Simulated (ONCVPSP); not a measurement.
**Pseudopotential generation for indium: ONCV, PBE**

Do these settings give a usable potential? It is generated, then checked for transferability, scattering, ghosts and hardness.

The numbers are computed with ONCVPSP 4.0.1.1 (patched build) (PBE, scalar-relativistic, spin-unpolarised reference atom).

## (1) Settings

The settings as typed:

* element: indium (In, Z = 49)
* type: optimised norm-conserving Vanderbilt (ONCV)
* frozen core: [Kr]
* valence charge: 13
* reference configuration: 4d10 5s2 5p1
* partial waves: 5s: rc 1.65 bohr, ncon 3, nbas 8, qcut 3.8 1/bohr, local; 5p: rc 2.65 bohr, ncon 4, nbas 8, qcut 3.5 1/bohr, 1 projector; 4d: rc 1.75 bohr, ncon 3, nbas 7, qcut 9.3 1/bohr, 1 projector; f scattering state at 0.05 Ha: rc 2.95 bohr, ncon 4, nbas 7, qcut 4.1 1/bohr, 1 projector
* local potential: the s channel
* core correction: Teter function, fcfact 4.25, rcfact 1.6

An earlier all-electron run gives the scale for the radii.

All-electron outer shells of the reference configuration (PBE, scalar-relativistic, ld1.x):

| shell | level (eV) | outermost node (bohr) | outermost maximum (bohr) |
| --- | --- | --- | --- |
| 4s | -119.66 | 0.41 | 0.77 |
| 4p | -78.13 | 0.42 | 0.82 |
| 4d | -18.62 | 0.40 | 0.94 |
| 5s | -8.21 | 1.02 | 2.16 |
| 5p | -2.52 | 1.14 | 2.85 |

## (2) Generation

In.dat

```
# ATOM AND REFERENCE CONFIGURATION
# atsym  z   nc   nv     iexc    psfile
  In 49.00    8    3        4      upf
#
#   n    l    f
    1    0    2.00
    2    0    2.00
    2    1    6.00
    3    0    2.00
    3    1    6.00
    3    2   10.00
    4    0    2.00
    4    1    6.00
    4    2   10.00
    5    0    2.00
    5    1    1.00
#
# PSEUDOPOTENTIAL AND OPTIMIZATION
# lmax
    3
#
#   l,   rc,      ep,       ncon, nbas, qcut
    0    1.65    0.00    3    8    3.80
    1    2.65    0.00    4    8    3.50
    2    1.75    0.00    3    7    9.30
    3    2.95    0.05    4    7    4.10
#
# LOCAL POTENTIAL
# lloc, lpopt,  rc(5),   dvloc0
    0    5    1.65    0.00
#
# VANDERBILT-KLEINMAN-BYLANDER PROJECTORs
# l, nproj, debl
    0    0    3.50
    1    1    1.00
    2    1    0.70
    3    1    3.20
#
# MODEL CORE CHARGE
# icmod, fcfact, rcfact
    3    4.25    1.60
#
# LOG DERIVATIVE ANALYSIS
# epsh1, epsh2, depsh
   -2.00    5.00    0.02
#
# OUTPUT GRID
# rlmax, drl
    6.00    0.01
#
# TEST CONFIGURATIONS
# ncnf
    4
# nvcnf
#   n    l    f
    3
    4    2   10.00
    5    0    2.00
    5    1    0.00
#
    3
    4    2   10.00
    5    0    1.00
    5    1    0.00
#
    3
    4    2   10.00
    5    0    0.00
    5    1    0.00
#
    3
    4    2    9.00
    5    0    0.00
    5    1    0.00
#
```

On the command line:

```console
$ oncvpsp.x < In.dat > In.out
```

The output, In.out (without the consistency checks and plot data):

```text
ONCVPSP  (Optimized Norm-Conservinng Vanderbilt PSeudopotential)
scalar-relativistic version 4.0.1.1, modified

#   n    l    f        energy (Ha)
    1    0    2.00    -1.0199550E+03
    2    0    2.00    -1.5271681E+02
    2    1    6.00    -1.3706868E+02
    3    0    2.00    -2.8979330E+01
    3    1    6.00    -2.3855262E+01
    3    2   10.00    -1.5901853E+01
    4    0    2.00    -4.3974108E+00
    4    1    6.00    -2.8712316E+00
    4    2   10.00    -6.8439220E-01
    5    0    2.00    -3.0176496E-01
    5    1    1.00    -9.2560952E-02

Reference configufation results
  iterations    22
  all-electron total energy (Ha)   -5.88163595D+03

Begin loop to  construct optimized pseudo wave functions
and semi-local pseudopoentials for all angular momenta

Calculating optimized projector #   1

 for l=   0

    Fraction of norm inside rc  0.131068
    Optimizing pswf for qcut=   3.81 a_B^-1,  ecut=   7.24 Ha
    Residual kinetic energy error=  1.97D-03 Ha

    Energy error per electron        Cutoff
         Ha          eV             Ha
         0.01000     0.27211        3.39
         0.00100     0.02721       24.85
         0.00010     0.00272       78.53
         0.00001     0.00027       99.39

Calculating optimized projector #   1

 for l=   1

    Fraction of norm inside rc  0.267544
    Optimizing pswf for qcut=   3.51 a_B^-1,  ecut=   6.15 Ha
    Residual kinetic energy error=  4.97D-05 Ha

    Energy error per electron        Cutoff
         Ha          eV             Ha
         0.01000     0.27211        0.97
         0.00100     0.02721        3.78
         0.00010     0.00272        5.62
         0.00001     0.00027       16.70

Calculating optimized projector #   1

 for l=   2

    Fraction of norm inside rc  0.871690
    Optimizing pswf for qcut=   9.30 a_B^-1,  ecut=  43.22 Ha
    Residual kinetic energy error=  2.20D-07 Ha

    Energy error per electron        Cutoff
         Ha          eV             Ha
         0.01000     0.27211       24.77
         0.00100     0.02721       30.16
         0.00010     0.00272       34.56
         0.00001     0.00027       38.00

   Wellstate for l =  3  n =  4
     eigenvalue =   0.0500
     asymptotic potential =   0.5500
     half-point radius = 44.1637

Calculating optimized projector #   1

 for l=   3

    Fraction of norm inside rc  0.000072
    Optimizing pswf for qcut=   4.09 a_B^-1,  ecut=   8.38 Ha
    Residual kinetic energy error=  1.02D-08 Ha

    Energy error per electron        Cutoff
         Ha          eV             Ha
         0.01000     0.27211        0.03
         0.00100     0.02721        0.17
         0.00010     0.00272        0.40
         0.00001     0.00027        1.25

Construct Vanderbilt / Kleinmman-Bylander projectors

Model core correction analysis
  based on d2Exc/dn_idn_j

d2excae - all-electron derivatives

   -2.109837D-02   -6.560175D-03   -2.602300D-03
   -6.559520D-03   -2.659527D-02   -2.090575D-02
   -2.601668D-03   -2.090320D-02   -2.572095D-02

d2excps - pseudofunction derivatives with no core correction

   -3.290190D-02   -7.585367D-03   -2.865905D-03
   -7.584526D-03   -2.742659D-02   -2.128248D-02
   -2.865244D-03   -2.128026D-02   -2.589511D-02

rms 2nd derivative error    3.980083E-03

rmatch, rhocmatch    0.9352   12.1226

Teter function model core charge with specified parameters

d2excps - pseudofunction derivatives with core correction

   -2.000209D-02   -6.574954D-03   -2.616062D-03
   -6.574522D-03   -2.613688D-02   -2.078103D-02
   -2.615437D-03   -2.077827D-02   -2.567812D-02

rms 2nd derivative error    4.007989E-04

Pseudoatom total energy  -57.086856

Diagnostic tests using Vanderbilt-Kleinman-Bylander pseudopotentials
  1 or more projectors used as specified by nproj input data

   l    rcore       rmatch      e in        delta e   norm test  slope test

   0   1.6509171   1.7010425  -0.3017650  -0.0000229   0.9999468   1.0001061

   1   2.6641810   2.7450713  -0.0925610   0.0000000   1.0000009   0.9999871

   2   1.7526899   1.8059053  -0.6843922  -0.0000065   0.9999938   1.0000025

   3   2.9670672   3.0571538   0.0500000   0.0000019   1.0000006   1.0000006

 Testing for bound ghosts
   n   l    E NL Schr. Eq   E Basis Diag.   E Cutoff

   2   1       -0.092561       -0.085545     31.07

   3   2       -0.684399       -0.675328     60.28

 Testing for highly-localized positive-energy ghosts
       l    <radius>/rc     E Basis Diag.   E Cutoff

Test configuration 0

   n   l     f        eae           eps        diff
   1   0  2.0000-1019.95496395
   2   0  2.0000 -152.71680934
   2   1  6.0000 -137.06867834
   3   0  2.0000  -28.97933047
   3   1  6.0000  -23.85526208
   3   2 10.0000  -15.90185308
   4   0  2.0000   -4.39741076
   4   1  6.0000   -2.87123162
   4   2 10.0000   -0.68439220   -0.68439873   -6.53D-06
   5   0  2.0000   -0.30176496   -0.30178787   -2.29D-05
   5   1  1.0000   -0.09256095   -0.09256093    1.76D-08

    Total energies and differences
      AE_ref= -5.88163595D+03  AE_tst= -5.88163595D+03  dif=  0.00D+00
      PS_ref= -5.70868556D+01  PS_tst= -5.70868556D+01  dif= -6.35D-11
      PSP excitation error=  6.35D-11

Test configuration 1

   n   l     f        eae           eps        diff
   1   0  2.0000-1020.23088656
   2   0  2.0000 -152.99126966
   2   1  6.0000 -137.34330486
   3   0  2.0000  -29.25359294
   3   1  6.0000  -24.12953529
   3   2 10.0000  -16.17605630
   4   0  2.0000   -4.67171257
   4   1  6.0000   -3.14569823
   4   2 10.0000   -0.95816598   -0.95668156    1.48D-03
   5   0  2.0000   -0.54849627   -0.54860558   -1.09D-04

    Total energies and differences
      AE_ref= -5.88163595D+03  AE_tst= -5.88143885D+03  dif=  1.97D-01
      PS_ref= -5.70868556D+01  PS_tst= -5.68896929D+01  dif=  1.97D-01
      PSP excitation error= -6.13D-05

Test configuration 2

   n   l     f        eae           eps        diff
   1   0  2.0000-1020.62443740
   2   0  2.0000 -153.38008447
   2   1  6.0000 -137.73238653
   3   0  2.0000  -29.64280069
   3   1  6.0000  -24.51873439
   3   2 10.0000  -16.56498989
   4   0  2.0000   -5.06106775
   4   1  6.0000   -3.53499747
   4   2 10.0000   -1.34244364   -1.34038120    2.06D-03
   5   0  1.0000   -0.86991953   -0.87131392   -1.39D-03

    Total energies and differences
      AE_ref= -5.88163595D+03  AE_tst= -5.88073196D+03  dif=  9.04D-01
      PS_ref= -5.70868556D+01  PS_tst= -5.61820740D+01  dif=  9.05D-01
      PSP excitation error= -7.99D-04

Test configuration 3

psatom: WARNING lschvkbb convergence error n,l,iter=   2   1   4
ea(ii),et,emin,emax -1.001174E-01 -1.101292E-01 -1.101292E-01 -1.101292E-01
run_config: WARNING for fully non-local PS atom, stg. 1
 WARNING no output for configuration 4

Test configuration 4

psatom: WARNING lschvkbb convergence error n,l,iter=   2   1   3
ea(ii),et,emin,emax -9.256093E-02 -1.018170E-01 -1.018170E-01 -1.018170E-01
run_config: WARNING for fully non-local PS atom, stg. 1
 WARNING no output for configuration 5
```

Run time: 4.2 s. Hardware: 1 thread of Neoverse-N1, shared host.

All-electron and pseudo partial waves u(r) = r·R(r), from the program's wave files:

```tsv
r (bohr)	4d AE	4d PS
0.148	-0.4369	0.0183
0.295	-0.3725	0.1283
0.443	0.1566	0.3553
0.590	0.6228	0.6367
0.738	0.8919	0.8783
0.885	0.9873	1.0064
1.033	0.9737	1.0128
1.180	0.9033	0.9357
1.328	0.8084	0.8242
1.475	0.7088	0.7131
1.623	0.6126	0.6130
1.770	0.5255	0.5255
1.918	0.4477	0.4477
2.065	0.3804	0.3804
2.213	0.3221	0.3221
2.360	0.2725	0.2725
2.508	0.2300	0.2300
2.655	0.1941	0.1941
2.802	0.1638	0.1638
2.950	0.1379	0.1379
3.098	0.1161	0.1161
3.245	0.0978	0.0978
3.393	0.0822	0.0822
3.540	0.0692	0.0692
3.688	0.0582	0.0582
3.835	0.0490	0.0490
```

Densities times 4π (e/bohr³); a dash where the program caps the true core:

```tsv
r (bohr)	pseudo valence	true core	model core
0.148	0.1633	–	49.95
0.443	6.458	–	38.96
0.738	14.23	24.38	23.42
1.033	9.765	7.95	10.54
1.328	4.076	1.85	3.352
1.623	1.719	0.3819	0.6683
1.918	0.8413	0.07631	0.05948
2.213	0.4588	0.01527	0.0001235
2.508	0.2702	0.00309	0.001082
2.802	0.1671	0.0006369	0.0001805
3.098	0.106	0.0001314	1.981e-05
3.393	0.06864	2.757e-05	3.815e-05
3.688	0.04504	5.848e-06	7.842e-07
```

## (3) The configuration tests of the same run

2 tests gave no usable energy difference (4d10 5s0 5p0; 4d9 5s0 5p0).

The tests as a table, with energies relative to 4d10 5s2 5p1.

```csv
valence configuration,charge,ΔE all-electron (eV),error AE − PS (meV)
4d10 5s2 5p0,+1,5.363,-1.7
4d10 5s1 5p0,+2,24.599,-22
```

## (4) Scattering by logarithmic derivatives

Taken from the files of the generation run. The phase is arctan(r·R′/R) of the radial function R, unwrapped, with energies in Ha. A pole is an energy at which the radial function vanishes at the test radius. The pseudo phase is shifted by a multiple of π to meet the all-electron one at the reference energy. Levels narrower than the energy grid can be missing from the poles. The last column is the largest difference on the grid between −0.5 and +0.5 Ha.

| channel | radius (bohr) | reference (Ha) | poles AE | poles PS | window around the reference with phases within 0.05 rad (Ha) | largest difference near zero (rad) |
| --- | --- | --- | --- | --- | --- | --- |
| s | 1.67 | -0.30 | 4.72 | 3.04 | below 0.5 | 0.038 |
| p | 2.70 | -0.09 | 0.98 | 0.92, 4.39 | below 1.5 | 0.004 |
| d | 1.77 | -0.68 | -0.21 | -0.14 | -1.0 to 0.2 | 0.061 |
| f | 3.00 | 0.05 | 1.29, 2.99 | 1.46, 4.75 | below 1.1 | 0.004 |

Phases (rad) along the scan:

```tsv
E (Ha)	d AE	d PS	p AE	p PS
-1.98	1.051	1.101	1.319	1.316
-1.62	0.856	0.933	1.277	1.274
-1.26	0.301	0.425	1.209	1.205
-0.90	-0.856	-0.834	1.079	1.074
-0.54	-1.381	-1.377	0.731	0.726
-0.18	-1.581	-1.559	-0.398	-0.398
0.18	-1.700	-1.653	-1.194	-1.196
0.54	-1.797	-1.718	-1.435	-1.441
0.90	-1.900	-1.772	-1.552	-1.564
1.26	-2.036	-1.824	-1.637	-1.662
1.62	-2.251	-1.880	-1.727	-1.788
1.98	-2.641	-1.945	-1.871	-2.092
2.34	-3.275	-2.028	-2.284	-3.524
2.70	-3.842	-2.141	-3.736	-4.342
3.06	-4.157	-2.307	-4.346	-4.525
3.42	-4.328	-2.561	-4.512	-4.605
3.78	-4.433	-2.938	-4.590	-4.654
4.14	-4.503	-3.390	-4.637	-4.690
4.50	-4.553	-3.772	-4.672	-4.722
4.86	-4.593	-4.029	-4.700	-4.753
```

## (5) Plane-wave cutoff and ghosts

From the same output: the cutoffs (Ha) at which the residual kinetic energy of the hardest occupied pseudo-wave falls to 1 and 0.1 mHa per electron are 30 Ha and 79 Ha.

The program's own ghost test: no bound ghost flagged; no localised positive-energy state flagged.

Cutoff (Ha) at which the first wave of each channel reaches a given error (Ha per electron):

```tsv
error	s	p	d	f
1.0e-02	3.4	1.0	24.8	0.0
3.2e-03	4.7	1.9	27.6	0.1
1.0e-03	24.9	3.8	30.2	0.2
3.2e-04	62.3	4.8	32.6	0.3
1.0e-04	78.5	5.6	34.6	0.4
3.2e-05	85.3	7.7	36.5	0.6
1.0e-05	99.4	16.7	38.0	1.3
```

## (6) What came out

| quantity | value |
| --- | --- |
| cutoffs for 1 and 0.1 mHa per electron, occupied waves | 30 Ha and 79 Ha |
| bound ghosts | none found |
| GHOST(+) flags | none at low energy |
| largest test error (AE − PS) | -22 meV, for 4d10 5s1 5p0 (2 tests unsolved) |
| largest phase difference near zero energy, channels read | 0.061 rad |
| rms error of d²Exc/dn², without and with the model core | 3.98 and 0.40 mHa |

What this shows: By total energies transferability is good where solved: the largest error is 22 meV on 24.6 eV, for 4d10 5s1 5p0. Of the tests 2 gave no usable energy difference, which is a warning in itself. It counts as of middling hardness, with 30 Ha needed at the looser tolerance. The tighter tolerance needs 79 Ha, and converged work needs a cutoff nearer that. At the looser tolerance the 4d wave is the slowest; 5s needs 25 Ha. The program's ghost test flags no bound state. Of the channels read, d scatters worst near zero energy, by up to 0.06 rad. These are tests on the free atom; a crystal test is still owed.
